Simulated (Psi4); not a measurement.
# wB97X/6-31G(d) (spherical functions) run of Si5H10 (SMILES [SiH2]1[SiH2][SiH2][SiH2][SiH2]1)

What is the vertical singlet–triplet gap of Si5H10 at wB97X/6-31G* (spherical functions)? 

The calculation is run with Psi4 1.11.

4 further runs of the same task are left out: 2 that didn't finish, 2 set aside as unsound or not needed.

## Step 1: The molecule

Si5H10 has 15 atoms, charge 0, and is taken as a singlet. As SMILES, `[SiH2]1[SiH2][SiH2][SiH2][SiH2]1`. The shape is that of a PBE0-D4/def2-TZVP optimisation. This is one conformer, not always the lowest.

Bond lengths: Si1–Si2 2.341 Å, Si2–Si3 2.341 Å, Si3–Si4 2.346 Å, Si1–Si5 2.350 Å, Si4–Si5 2.358 Å, Si1–H6 1.491 Å, Si1–H7 1.489 Å, Si2–H8 1.488 Å, Si2–H9 1.491 Å, Si3–H10 1.489 Å, Si3–H11 1.491 Å, Si4–H12 1.490 Å, Si4–H13 1.489 Å, Si5–H14 1.489 Å, Si5–H15 1.490 Å. Some angles: Si1–Si2–Si3 100.9°, Si2–Si1–Si5 103.6°, Si2–Si3–Si4 102.6°, Si3–Si4–Si5 105.3°, Si1–Si5–Si4 105.6°, Si1–Si2–H8 114.0°, Si1–Si2–H9 109.3°, Si3–Si2–H8 114.3°, Si3–Si2–H9 109.1°, Si2–Si1–H6 108.2°.

## Step 2: The energy at wB97X/6-31G(d) (spherical functions)

The input, calc.py:

```python
import psi4

psi4.set_memory(1600000000)
psi4.set_num_threads(1)
psi4.set_output_file('psi4.out', False)

mol = psi4.geometry("""
0 1
Si
Si 1 2.341038
Si 2 2.340564 1 100.9214
Si 3 2.34593 2 102.56212 1 -45.92368
Si 1 2.349759 2 103.55065 3 43.22618
H 1 1.49079 2 108.22618 3 -72.13902
H 1 1.488546 6 108.6293 2 124.63048
H 2 1.488389 3 114.25536 4 -168.72575
H 2 1.490809 8 108.87533 1 -122.38368
H 3 1.488501 2 114.47784 8 68.06385
H 3 1.490843 10 108.72848 4 -121.50221
H 4 1.490026 3 109.18726 10 38.26098
H 4 1.488783 12 108.41523 3 123.05563
H 5 1.488952 1 111.5889 7 90.1346
H 5 1.48961 14 108.35346 1 121.26122
symmetry c1
no_reorient
no_com
""")

psi4.set_options({
    'puream': True,
    'e_convergence': 1e-09,
    'd_convergence': 1e-08,
    'scf_type': 'pk',
    'dft_radial_points': 99,
    'dft_spherical_points': 590,
})

E, wfn = psi4.energy('wb97x/6-31G*', molecule=mol, return_wfn=True)
psi4.oeprop(wfn, 'WIBERG_LOWDIN_INDICES', 'MAYER_INDICES', 'QUADRUPOLE', title='WB97X')
print(f'total energy {E:.8f} hartree = {E * 27.211386:.5f} eV')
```

Started as:

```
$ python calc.py
```

psi4.out, cut to the lines that bear on the results:

```text
[...]
  Running in c1 symmetry.
[...]
  Nuclear repulsion =  495.901302407316905
[...]
  Multiplicity = 1
[...]
  Nalpha       = 40
  Nbeta        = 40
[...]
    Number of basis functions: 110
[...]
   @RKS iter   1: -1453.31388267432612   -7.09851e-01   1.93713e-03 ADIIS/DIIS
[...]
   @RKS iter   9: -1453.36442442580892   -6.27551e-11   7.52583e-09 DIIS
[...]
    Orbital Energies [Eh]
    ---------------------
    Doubly Occupied:
       1A    -66.107594     2A    -66.107271     3A    -66.107177
       4A    -66.107166     5A    -66.107143     6A     -5.374871
       7A     -5.374594     8A     -5.374512     9A     -5.374490
      10A     -5.374469    11A     -3.729800    12A     -3.729768
      13A     -3.729731    14A     -3.729543    15A     -3.729491
      16A     -3.729487    17A     -3.729471    18A     -3.729388
      19A     -3.729360    20A     -3.729334    21A     -3.729198
      22A     -3.729125    23A     -3.729076    24A     -3.728997
      25A     -3.728932    26A     -0.732146    27A     -0.668974
      28A     -0.668918    29A     -0.592861    30A     -0.589095
      31A     -0.485581    32A     -0.475721    33A     -0.461970
      34A     -0.461064    35A     -0.434021    36A     -0.428101
[...]
  @RKS Final Energy: -1453.36442442580892
   => Energetics <=
    Nuclear Repulsion Energy =            495.9013024073169049
    One-Electron Energy =               -3001.8639572383317500
    Two-Electron Energy =                1133.6682156380745710
    DFT Exchange-Correlation Energy =     -81.0699852328687882
    Empirical Dispersion Energy =           0.0000000000000000
    VV10 Nonlocal Energy =                  0.0000000000000000
    Total Energy =                      -1453.3644244258089202
[...]
 Multipole Moments:
 ------------------------------------------------------------------------------------
     Multipole            Electronic (a.u.)      Nuclear  (a.u.)        Total (a.u.)
 ------------------------------------------------------------------------------------
 L = 1.  Multiply by 2.5417464519 to convert [e a0] to [Debye]
 Dipole X            :          0.1107293           -0.0932766            0.0174527
 Dipole Y            :          0.1140475           -0.0968039            0.0172436
 Dipole Z            :          0.1439693           -0.1219607            0.0220086
 Magnitude           :                                                    0.0329593
 L = 2.  Multiply by 1.3450342976 to convert [e a0^2] to [Debye ang]
 Quadrupole XX       :       -292.1988273          237.3822132          -54.8166142
 Quadrupole XY       :       -187.0721554          186.8665843           -0.2055712
[...]
```

The script printed:

```text
total energy -1453.36442443 hartree = -39548.06035 eV
```

It took 41 s on 1 thread of Intel Xeon Platinum 8488C (Sapphire Rapids), shared host; peak memory 0.73 GiB.

## Step 3: The triplet, same level

The input, h10si5_ase.py:

```python
import numpy as np
from ase.calculators.psi4 import Psi4
from ase import Atoms

atoms = Atoms(['Si', 'Si', 'Si', 'Si', 'Si', 'H', 'H', 'H', 'H', 'H', 'H', 'H', 'H', 'H', 'H'], positions=[
    [-1.084060, 1.459050, 0.707660],
    [-0.059090, -0.250640, 1.935200],
    [1.685310, -0.847370, 0.493250],
    [0.606660, -0.977730, -1.585910],
    [-1.132210, 0.611030, -1.483210],
    [-0.194180, 2.654660, 0.740620],
    [-2.428560, 1.852980, 1.210560],
    [0.385250, 0.161940, 3.294480],
    [-1.000910, -1.399120, 2.063570],
    [2.395090, -2.100510, 0.869400],
    [2.671440, 0.270290, 0.461680],
    [0.014450, -2.335600, -1.746080],
    [1.530020, -0.729740, -2.727130],
    [-0.952370, 1.690690, -2.492650],
    [-2.436840, -0.059940, -1.741430],
])
calc = Psi4(atoms=atoms, method='wb97x', basis='6-31G*', memory='1600MB', num_threads=1, charge=0, multiplicity=3, label='h10si5', reference='uks')
calc.psi4.set_options({'puream': True, 'e_convergence': 1e-09, 'd_convergence': 1e-08, 'scf_type': 'pk', 'dft_radial_points': 99, 'dft_spherical_points': 590, 'maxiter': 100})
atoms.calc = calc

print(f'energy: {atoms.get_potential_energy():.6f} eV')
```

Started as:

```
$ python h10si5_ase.py
```

h10si5.dat, cut to the lines that bear on the results:

```text
[...]
  Running in c1 symmetry.
[...]
  Nuclear repulsion =  495.901337890812158
[...]
  Multiplicity = 3
[...]
  Nalpha       = 41
  Nbeta        = 39
[...]
    Number of basis functions: 110
[...]
   @UKS iter   1: -1453.08662069553861   -4.82588e-01   1.82434e-03 ADIIS/DIIS
[...]
   @UKS iter  38: -1453.13967725514294   -2.70575e-11   8.39995e-09 DIIS
[...]
   @S^2 Observed:                2.008439497E+00
[...]
  @UKS Final Energy: -1453.13967725514294
   => Energetics <=
    Nuclear Repulsion Energy =            495.9013378908121581
    One-Electron Energy =               -3000.6422226547310856
    Two-Electron Energy =                1132.6434117615160631
    DFT Exchange-Correlation Energy =     -81.0422042527399640
    Empirical Dispersion Energy =           0.0000000000000000
    VV10 Nonlocal Energy =                  0.0000000000000000
    Total Energy =                      -1453.1396772551429422
[...]
 Multipole Moments:
 ------------------------------------------------------------------------------------
     Multipole            Electronic (a.u.)      Nuclear  (a.u.)        Total (a.u.)
 ------------------------------------------------------------------------------------
 L = 1.  Multiply by 2.5417464519 to convert [e a0] to [Debye]
 Dipole X            :          0.1640090           -0.0435382            0.1204708
 Dipole Y            :         -0.0342082            0.0148273           -0.0193810
 Dipole Z            :          0.6184090           -0.1755856            0.4428234
 Magnitude           :                                                    0.4593271
[...]
```

The script printed:

```text
energy: -39541.944705 eV
```

Wall time 2.9 min (1 thread of Intel Xeon Platinum 8488C (Sapphire Rapids), shared host); peak memory 0.74 GiB.

## Step 4: Results

Level: wB97X/6-31G* (spherical functions).

| quantity | value |
| --- | --- |
| singlet: total energy | -1453.36442 Eh |
| singlet: dipole moment | 0.08 D |
| singlet: HOMO energy | -9.75 eV |
| singlet: LUMO energy | 1.36 eV |
| singlet: HOMO–LUMO gap | 11.12 eV |
| triplet: total energy | -1453.13968 Eh |
| triplet: dipole moment | 1.17 D |
| triplet: HOMO energy (highest over α and β) | -3.57 eV |
| triplet: ⟨S²⟩ | 2.008 |
| vertical energy of the triplet above the singlet | 6.116 eV |

In words: At this shape the triplet lies 6.12 eV (141 kcal/mol) above the singlet.
